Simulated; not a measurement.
# KBRu: the cost of one run

Computed with an electronic-structure code (DFT PBE, scalar-relativistic, plane waves, PAW, unless a step's input says otherwise).

## Step 1: The system as given

It takes space group P6_3/mmc (No. 194, hexagonal). Conventional cell: a = 4.037 Å, b = 4.037 Å, c = 8.138 Å, α = 90.00°, β = 90.00°, γ = 120.00°. Around K (site symmetry -3m) lie 6 B at 3.09 Å and 6 Ru at 3.09 Å. B (site symmetry -6m2) is surrounded by 3 Ru at 2.33 Å and 6 K at 3.09 Å. Around Ru (site symmetry -6m2) lie 3 B at 2.33 Å.

As a file:

```
CELL_PARAMETERS angstrom
4.03704 0.00000 0.00000
-2.01852 3.49618 0.00000
0.00000 0.00000 8.13830
ATOMIC_POSITIONS crystal
K 0.00000 0.00000 0.50000
K 0.00000 0.00000 0.00000
B 0.66667 0.33333 0.25000
B 0.33333 0.66667 0.75000
Ru 0.33333 0.66667 0.25000
Ru 0.66667 0.33333 0.75000
```

A structure generator made this guess: species swapped into a database cell of SrCuAs (P6_3/mmc, No. 194), with K on the Sr sites, B on the Cu sites and Ru on the As sites. Lengths come from tabulated atomic sizes and are only a guess.

## Step 2: Probe: one point on a coarse mesh

Input file input.yaml:

```yaml
crystal:
  lattice:
    - [4.03703732, 0.0, 0.0]
    - [-2.01851866, 3.49617687, 0.0]
    - [0.0, 0.0, 8.13829689]
  atoms:
    - { symbol: K, position: [0.0, 0.0, 0.5] }
    - { symbol: K, position: [0.0, 0.0, 0.0] }
    - { symbol: B, position: [0.66666667, 0.33333333, 0.25] }
    - { symbol: B, position: [0.33333333, 0.66666667, 0.75] }
    - { symbol: Ru, position: [0.33333333, 0.66666667, 0.25] }
    - { symbol: Ru, position: [0.66666667, 0.33333333, 0.75] }
basis:
  ecutwfc: 420
kpoints:
  mp_grid: { grid: [6, 6, 2] }
hamiltonian:
  xc: pbe
scf:
  occupations: { method: gaussian, width: 0.1 }
  lower_state_search: "off"
output:
  forces: true
  stress: true
  eigenvalues: true
```

Command:

```
$ dft run input.yaml --threads 1 --pin off --max-ram 2560MiB --backend cpu --events-out ev --progress --plain --runs-dir out
```

Q: Estimate wall time and peak memory on 1 thread of Intel Xeon 6975P-C (Granite Rapids), shared host.

About 2 s, with a peak of 0.44 GiB.
